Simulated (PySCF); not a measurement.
# NiH₄O₂ (+2): ligand-field states, part 2 of 2

PySCF 2.14.0. Atoms count from 0. The steps go on from the part before.

## 6. Ligand-field states: state-averaged CASSCF (bond angle at 135°)

Job settings and geometry (Å):

```
{"job": {"kind": "lf", "basis": {"metal": "x2c-TZVPall", "ligand": "x2c-SVPall"}, "nevpt": true, "reuse": true}, "charge": 2, "metal": "Ni", "open_shell": "d8"}
Ni     0.000000     0.000000     0.000000
O      0.692657     0.000000     1.672222
H      0.912700     0.775000     2.203453
H      0.912700    -0.775000     2.203453
O      0.692657     0.000000    -1.672222
H      0.912700     0.775000    -2.203453
H      0.912700    -0.775000    -2.203453
```

With the program's defaults for keys left out, this is: state-averaged CASSCF of the metal d shell, SC-NEVPT2 on the averaged canonical orbitals, state-interaction spin-orbit coupling.

Log:

```text
basis functions 96, electrons 46, active (8e, 5o)
start from the orbitals of the previous structure
stage 1: DIIS on the effective Fock matrix, level shift 0.30
cycle   1  E = -1669.3934177216  dE = -1.669e+03  max|g| = 1.579e+00
cycle   2  E = -1670.3626887208  dE = -9.693e-01  max|g| = 3.967e-01
cycle   3  E = -1670.4245509001  dE = -6.186e-02  max|g| = 1.102e-01
cycle   4  E = -1670.4273444678  dE = -2.794e-03  max|g| = 8.886e-02
cycle   5  E = -1670.4441322288  dE = -1.679e-02  max|g| = 5.581e-02
cycle   6  E = -1670.4481829671  dE = -4.051e-03  max|g| = 3.584e-02
cycle   7  E = -1670.4497294722  dE = -1.547e-03  max|g| = 2.447e-02
cycle   8  E = -1670.4501626543  dE = -4.332e-04  max|g| = 1.992e-02
cycle   9  E = -1670.4496399193  dE =  5.227e-04  max|g| = 2.970e-02
cycle  10  E = -1670.4488982858  dE =  7.416e-04  max|g| = 3.954e-02
cycle  11  E = -1670.4480702255  dE =  8.281e-04  max|g| = 4.677e-02
cycle  12  E = -1670.4463488996  dE =  1.721e-03  max|g| = 5.752e-02
cycle  13  E = -1670.4407318767  dE =  5.617e-03  max|g| = 7.548e-02
cycle  14  E = -1670.4230740584  dE =  1.766e-02  max|g| = 1.111e-01
cycle  15  E = -1670.3766457778  dE =  4.643e-02  max|g| = 1.654e-01
stage 2: quasi-Newton rotations from the point of smallest gradient
cycle  17  E = -1670.4509070340  dE = -7.444e-04  max|g| = 5.180e-03
cycle  18  E = -1670.4509195973  dE = -1.256e-05  max|g| = 1.379e-03
cycle  19  E = -1670.4509207081  dE = -1.111e-06  max|g| = 3.735e-04
cycle  20  E = -1670.4509208184  dE = -1.103e-07  max|g| = 1.647e-04
cycle  21  E = -1670.4509208322  dE = -1.378e-08  max|g| = 5.413e-05
cycle  22  E = -1670.4509208335  dE = -1.348e-09  max|g| = 2.853e-05
cycle  23  E = -1670.4509208340  dE = -4.366e-10  max|g| = 1.967e-06
converged average energy = -1670.4509208340

 mult deg   label        CASSCF/cm-1   NEVPT2/cm-1
   3   1   3B1                 0.0           0.0
   3   1   3A2              1784.6        2607.0
   3   1   3A1              1861.9        2845.8
   3   1   3B2              1982.2        2875.4
   3   1   3B2              2309.8        3290.9
   3   1   3B1              4565.1        5727.2
   3   1   3A2              5147.8        6775.3
   1   1   1A1             15971.5       13911.7
   1   1   1B1             17103.3       14945.5
   1   1   1A1             17186.5       15277.5
   1   1   1B2             17372.6       16048.8
   3   1   3B1             19322.1       17659.9
   1   1   1A2             18904.3       17826.4
   1   1   1B1             22430.8       20483.8
   1   1   1A1             22510.5       20621.3
   3   1   3A2             22087.8       20806.2
   1   1   1A2             25803.2       24545.2
   1   1   1B2             26103.4       24782.1
   3   1   3B2             26309.0       25633.3
   1   1   1A1             28959.9       28738.7
   1   1   1A2             30487.0       30331.7
   1   1   1B1             30481.3       30381.0
   1   1   1B2             33087.4       33315.1
   1   1   1A1             33087.6       33315.2
   1   1   1A1             64613.0       57714.5

spin-orbit levels / cm-1
      0.00  x1  3B1 0.92 3B2 0.03
     38.42  x1  3B1 0.94 3B2 0.04
     90.33  x1  3B1 0.93 3A1 0.04
   2060.07  x1  3A2 0.53 3B2 0.46
   2066.72  x1  3A2 0.57 3B2 0.43
   2543.16  x1  3A1 0.50 3B2 0.25 3B2 0.22
   2618.87  x1  3A1 0.68 3B2 0.21 3A2 0.07
   2838.19  x1  3A2 0.74 3A1 0.19 3B1 0.06
   3247.65  x1  3A1 0.75 3A2 0.22
   3398.62  x1  3B2 0.69 3B2 0.20 3A1 0.09
   3552.09  x1  3B2 0.75 3B2 0.11 3A2 0.06
   3719.81  x1  3B2 0.61 3B2 0.17 3A2 0.15
   3976.33  x1  3B2 0.43 3A2 0.33 3B2 0.17
   4067.78  x1  3B2 0.51 3A1 0.38 3B1 0.05
   4196.49  x1  3B2 0.35 3A2 0.24 3A1 0.22
   5600.45  x1  3B1 0.75 3A2 0.23
   5651.76  x1  3B1 0.70 3A2 0.23
   6150.13  x1  3B1 0.96 3B2 0.04
   7195.92  x1  3A2 0.97
   7513.95  x1  3A2 0.75 3B1 0.22
   7554.36  x1  3A2 0.74 3B1 0.23
  14247.52  x1  1A1 0.95
  15244.71  x1  1B1 0.98
  15571.66  x1  1A1 0.98
  16111.37  x1  1B2 0.84 3B1 0.13
  17271.25  x1  3B1 0.56 1A2 0.43
  18018.66  x1  3B1 0.96
  18228.80  x1  3B1 0.86 1B2 0.14
  18828.52  x1  1A2 0.56 3B1 0.43
  20529.33  x1  1B1 0.69 3A2 0.30
```

It took 1.9 s on 1 thread of Arm Neoverse V2, shared host; peak memory 0.25 GiB.

Key values:

| quantity | value |
| --- | --- |
| spin-orbit constant ζ | 648 cm⁻¹ |

Powder susceptibility:

| T (K) | χT (cm³ K/mol) | μ(eff) |
| --- | --- | --- |
| 2 | 0.106 | 0.92 |
| 20 | 0.971 | 2.79 |
| 100 | 1.769 | 3.76 |
| 300 | 1.931 | 3.93 |

## 7. Ligand-field states: state-averaged CASSCF (bond angle at 120°)

Job settings and geometry (Å):

```
{"job": {"kind": "lf", "basis": {"metal": "x2c-TZVPall", "ligand": "x2c-SVPall"}, "nevpt": true, "reuse": true}, "charge": 2, "metal": "Ni", "open_shell": "d8"}
Ni     0.000000     0.000000     0.000000
O      0.905000     0.000000     1.567506
H      1.192500     0.775000     2.065471
H      1.192500    -0.775000     2.065471
O      0.905000     0.000000    -1.567506
H      1.192500     0.775000    -2.065471
H      1.192500    -0.775000    -2.065471
```

Method: state-averaged CASSCF of the metal d shell, SC-NEVPT2 on the averaged canonical orbitals, state-interaction spin-orbit coupling.

Log:

```text
basis functions 96, electrons 46, active (8e, 5o)
start from the orbitals of the previous structure
stage 1: DIIS on the effective Fock matrix, level shift 0.30
cycle   1  E = -1669.4279074040  dE = -1.669e+03  max|g| = 1.599e+00
cycle   2  E = -1670.3563425276  dE = -9.284e-01  max|g| = 3.982e-01
cycle   3  E = -1670.4187232055  dE = -6.238e-02  max|g| = 1.117e-01
cycle   4  E = -1670.4247489117  dE = -6.026e-03  max|g| = 8.947e-02
cycle   5  E = -1670.4396934202  dE = -1.494e-02  max|g| = 5.661e-02
cycle   6  E = -1670.4412777465  dE = -1.584e-03  max|g| = 3.557e-02
cycle   7  E = -1670.4430066660  dE = -1.729e-03  max|g| = 3.437e-02
cycle   8  E = -1670.4447302359  dE = -1.724e-03  max|g| = 1.838e-02
cycle   9  E = -1670.4447346283  dE = -4.392e-06  max|g| = 1.548e-02
cycle  10  E = -1670.4439766048  dE =  7.580e-04  max|g| = 3.018e-02
cycle  11  E = -1670.4433102865  dE =  6.663e-04  max|g| = 3.648e-02
cycle  12  E = -1670.4421754419  dE =  1.135e-03  max|g| = 4.480e-02
cycle  13  E = -1670.4381960491  dE =  3.979e-03  max|g| = 5.940e-02
cycle  14  E = -1670.4269592651  dE =  1.124e-02  max|g| = 8.210e-02
cycle  15  E = -1670.3941519769  dE =  3.281e-02  max|g| = 1.306e-01
stage 2: quasi-Newton rotations from the point of smallest gradient
cycle  17  E = -1670.4452267543  dE = -4.921e-04  max|g| = 4.059e-03
cycle  18  E = -1670.4452327392  dE = -5.985e-06  max|g| = 7.753e-04
cycle  19  E = -1670.4452331406  dE = -4.014e-07  max|g| = 6.925e-04
cycle  20  E = -1670.4452333096  dE = -1.690e-07  max|g| = 1.173e-04
cycle  21  E = -1670.4452333167  dE = -7.113e-09  max|g| = 4.959e-05
cycle  22  E = -1670.4452333178  dE = -1.141e-09  max|g| = 1.043e-05
cycle  23  E = -1670.4452333179  dE = -5.548e-11  max|g| = 1.500e-06
converged average energy = -1670.4452333179

 mult deg   label        CASSCF/cm-1   NEVPT2/cm-1
   3   1   3B1                 0.0           0.0
   3   1   3B2              1888.2        2492.3
   3   1   3A2              1892.0        2599.3
   3   1   3A1              3136.8        4132.4
   3   1   3B2              3700.2        4946.3
   3   1   3B1              4726.5        5572.4
   3   1   3A2              5763.9        7385.6
   1   1   1A1             15470.3       12797.9
   1   1   1B1             17400.3       15272.0
   1   1   1B2             17923.4       16520.3
   1   1   1A1             19200.2       17650.7
   1   1   1A2             19042.0       17806.4
   3   1   3B1             19684.9       18060.7
   1   1   1B1             22041.0       19653.1
   1   1   1A1             22924.6       21107.1
   3   1   3A2             23241.2       22047.0
   1   1   1B2             26818.1       25562.5
   1   1   1A2             26912.5       25710.5
   3   1   3B2             26562.0       25860.1
   1   1   1A1             30148.8       29998.1
   1   1   1A2             31058.1       30955.0
   1   1   1B1             31033.6       31030.4
   1   1   1B2             33423.3       33599.0
   1   1   1A1             33425.9       33601.8
   1   1   1A1             65168.9       58258.2

spin-orbit levels / cm-1
      0.00  x1  3B1 0.92 3B2 0.06
     24.48  x1  3B1 0.93 3B2 0.04
     92.84  x1  3B1 0.95 3A2 0.03
   2018.10  x1  3A2 0.51 3B2 0.46
   2053.52  x1  3B2 0.51 3A2 0.47
   2892.18  x1  3A2 0.94 3B1 0.03
   2913.89  x1  3B2 0.93 3B1 0.05
   3370.04  x1  3B2 0.47 3A2 0.46 3B2 0.05
   3587.67  x1  3B2 0.48 3A2 0.42 3B1 0.06
   3982.73  x1  3A1 0.64 3B2 0.30 3B1 0.05
   3983.88  x1  3A1 0.79 3B2 0.16
   4379.74  x1  3A1 0.94 3A2 0.03
   4873.25  x1  3B2 0.59 3B1 0.38
   5368.71  x1  3B2 0.39 3A1 0.33 3B1 0.26
   5648.61  x1  3B1 0.86 3A2 0.11
   5648.80  x1  3B2 0.77 3A1 0.17 3A2 0.04
   5998.11  x1  3B1 0.49 3B2 0.36 3A2 0.09
   6230.67  x1  3B1 0.68 3B2 0.30
   7823.48  x1  3A2 0.96 3A1 0.03
   7926.60  x1  3A2 0.86 3B1 0.10
   7994.51  x1  3A2 0.85 3B1 0.11
  13187.62  x1  1A1 0.96
  15570.95  x1  1B1 0.98
  16560.47  x1  1B2 0.83 3B1 0.14
  17453.86  x1  1A2 0.56 3B1 0.43
  17877.47  x1  1A1 0.93 3B1 0.04
  18380.95  x1  3B1 0.93 1A1 0.04
  18632.07  x1  3B1 0.85 1B2 0.15
  19009.94  x1  3B1 0.57 1A2 0.43
  19925.04  x1  1B1 0.98
```

Wall time 1.9 s (1 thread of Arm Neoverse V2, shared host); peak memory 0.25 GiB.

In short:

| quantity | value |
| --- | --- |
| spin-orbit constant ζ | 648 cm⁻¹ |

Powder susceptibility:

| T (K) | χT (cm³ K/mol) | μ(eff) |
| --- | --- | --- |
| 2 | 0.150 | 1.10 |
| 20 | 1.140 | 3.02 |
| 100 | 1.757 | 3.75 |
| 300 | 1.908 | 3.91 |

## 8. Ligand field across the series

From the NEVPT2 states (cm⁻¹; the spread is that of the fitted one-electron ligand-field levels):

| step | setting | ground state | next state | orbital spread | Racah B | ζ | μ(eff), 300 K |
| --- | --- | --- | --- | --- | --- | --- | --- |
| 2 | as given | 3B3g | 3B1g at 614 | 7990 | 1123 | 647 | 4.55 |
| 3 | bond angle at 170 | 3B1 | 3A1 at 762 | 7888 | 1124 | 647 | 4.47 |
| 4 | bond angle at 160 | 3B1 | 3A1 at 1132 | 7610 | 1126 | 647 | 4.28 |
| 5 | bond angle at 150 | 3B1 | 3A1 at 1709 | 7188 | 1129 | 647 | 4.10 |
| 6 | bond angle at 135 | 3B1 | 3A2 at 2607 | 6380 | 1136 | 648 | 3.93 |
| 7 | bond angle at 120 | 3B1 | 3B2 at 2492 | 7627 | 1144 | 648 | 3.91 |

## 9. What came out

What follows sums up all 2 parts.

| quantity | value |
| --- | --- |
| spin-orbit constant ζ (step 2, state-averaged CASSCF) | 647 cm⁻¹ |
| ground multiplicity, μ(eff) at 300 K (step 2, 2 donors at 1.81 Å) | 3, 4.55 μB |
| ground multiplicity, μ(eff) at 300 K (step 3, 2 donors at 1.81 Å) | 3, 4.47 μB |
| ground multiplicity, μ(eff) at 300 K (step 4, 2 donors at 1.81 Å) | 3, 4.28 μB |
| ground multiplicity, μ(eff) at 300 K (step 5, 2 donors at 1.81 Å) | 3, 4.10 μB |
| ground multiplicity, μ(eff) at 300 K (step 6, 2 donors at 1.81 Å) | 3, 3.93 μB |
| ground multiplicity, μ(eff) at 300 K (step 7, 2 donors at 1.81 Å) | 3, 3.91 μB |

In words: In step 2, χT goes from 0.87 at 2 K to 2.59 cm³ K/mol at 300 K, as higher levels fill or mix in. The spread of the ligand-field levels runs from 6380 cm⁻¹ (bond angle at 135) to 7990 cm⁻¹ (as given); μ(eff) at 300 K: 3.91 to 4.55 μB.
